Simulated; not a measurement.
**AlFH4OSi: atomisation energy from a Python script**

How much energy holds AlFH4OSi together? Wanted for AlFH4OSi: an atomisation energy. SMILES: O[SiH2][AlH][F].

Computed with the Python package of the program. Level of theory: PBE0/STO-3G.

### 1 The structure

Bond lengths: O1–Si2 1.662 Å, Si2–Al3 2.358 Å, Al3–F4 1.741 Å, O1–H5 1.019 Å, Si2–H6 1.473 Å, Si2–H7 1.501 Å, Al3–H8 1.629 Å. Angles: O1–Si2–Al3 108.1°, O1–Si2–H6 110.7°, O1–Si2–H7 109.1°, Al3–Si2–H6 110.2°, Al3–Si2–H7 109.8°, H6–Si2–H7 108.9°, Si2–O1–H5 107.1°, Si2–Al3–F4 121.4°, Si2–Al3–H8 118.1°, F4–Al3–H8 120.3°.

The script holds or builds the structure itself.

### 2 The code

alfh4osi.py reads:

```python
# -*- coding: utf-8 -*-
"""Atomisation energy of AlFH4OSi at the given geometry."""

from collections import Counter
import logging
import sys

import dft as az
from ase import Atoms

logging.basicConfig(stream=sys.stdout, format="%(levelname)s %(message)s")
log = logging.getLogger("dft_job")
log.setLevel(logging.INFO)


def single_point(molecule, charge=0, unpaired=0):
    calc = (
        molecule.calculation()
        .basis(gaussian="STO-3G")
        .functional("pbe0")
    )
    if charge:
        calc = calc.charge(charge)
    if unpaired:
        calc = calc.spin("collinear", total=unpaired)
    report = calc.run(threads=1).report
    if report["published_state_doubts"]:
        print("  doubts:", report["published_state_doubts"])
    return report["free_energy_ev"]


def main():
    atoms = Atoms(["O", "Si", "Al", "F", "H", "H", "H", "H"], positions=[
        (-0.6231, 1.515, -0.9605),
        (0.2289, 0.8323, 0.2928),
        (0.2421, -1.5053, -0.0177),
        (-0.5019, -2.2394, -1.4098),
        (-1.595, 1.2276, -0.8541),
        (-0.3884, 1.1705, 1.5867),
        (1.6353, 1.3555, 0.2743),
        (1.0943, -2.4132, 1.0324),
    ])
    geometry = az.Crystal.molecule_from_ase(atoms)

    # unpaired electrons of the ground-state atoms
    unpaired = {"O": 2, "Si": 2, "Al": 1, "F": 1, "H": 1}
    counts = Counter(site.symbol for site in geometry.cartesian_sites)
    atom_energy = {s: single_point(az.Crystal.molecule().atom(s, (0, 0, 0)), 0, unpaired[s]) for s in counts}
    whole = single_point(geometry, 0, 0)
    for s, e in atom_energy.items():
        log.info(f"{s:2s} x{counts[s]}  {e:14.5f} eV")
    log.info(f"AlFH4OSi: {whole:.5f} eV")
    split = sum(counts[s] * e for s, e in atom_energy.items()) - whole
    log.info(f"atomisation energy (no zero-point term): {23.060548 * split:.1f} kcal/mol, {split / sum(counts.values()):.3f} eV an atom")


if __name__ == "__main__":
    main()
```

### 3 Launch

Run with:

```sh
> python alfh4osi.py
```

The program printed:

```text
INFO O  x1     -2013.00120 eV
INFO Si x1     -7777.64365 eV
INFO Al x1     -6509.15899 eV
INFO F  x1     -2672.23498 eV
INFO H  x4       -12.69436 eV
INFO AlFH4OSi: -19054.66957 eV
INFO atomisation energy (no zero-point term): 734.6 kcal/mol, 3.982 eV an atom
```

Wall time 1.8 s (1 thread of Arm Neoverse V1, shared host); peak memory 0.16 GiB.

### 4 Run by run

One row for each of the 6 runs:

| run | system | unpaired or total moment | energy (eV) | <S²> | SCF cycles | CPU time (s) |
| --- | --- | --- | --- | --- | --- | --- |
| 1 | O | 2 | -2013.0012 | 2.00 | 3 | 0.07 |
| 2 | Si | 2 | -7777.6436 | 2.00 | 7 | 0.12 |
| 3 | Al | 1 | -6509.1590 | 0.75 | 7 | 0.11 |
| 4 | F | 1 | -2672.2350 | 0.75 | 3 | 0.06 |
| 5 | H | 1 | -12.6944 | 0.75 | 3 | 0.03 |
| 6 | AlFH4OSi | not set | -19054.6696 | 0.00 | 14 | 0.91 |

Totals carry meaning only in balanced differences at one level of theory.

### 5 Summary of results

```
                         quantity           value
atomisation energy, no zero point  734.6 kcal/mol
                    runs compared               6
```

Zero-point motion and spin-orbit terms of the atoms are left out, and both would lower it. 734.6 kcal/mol from the electronic energies, without the zero-point term. The geometry is a force-field or estimated start, not a minimum of this method, and the basis set is short of its limit. All parts are taken at fixed geometry, without zero-point energy.
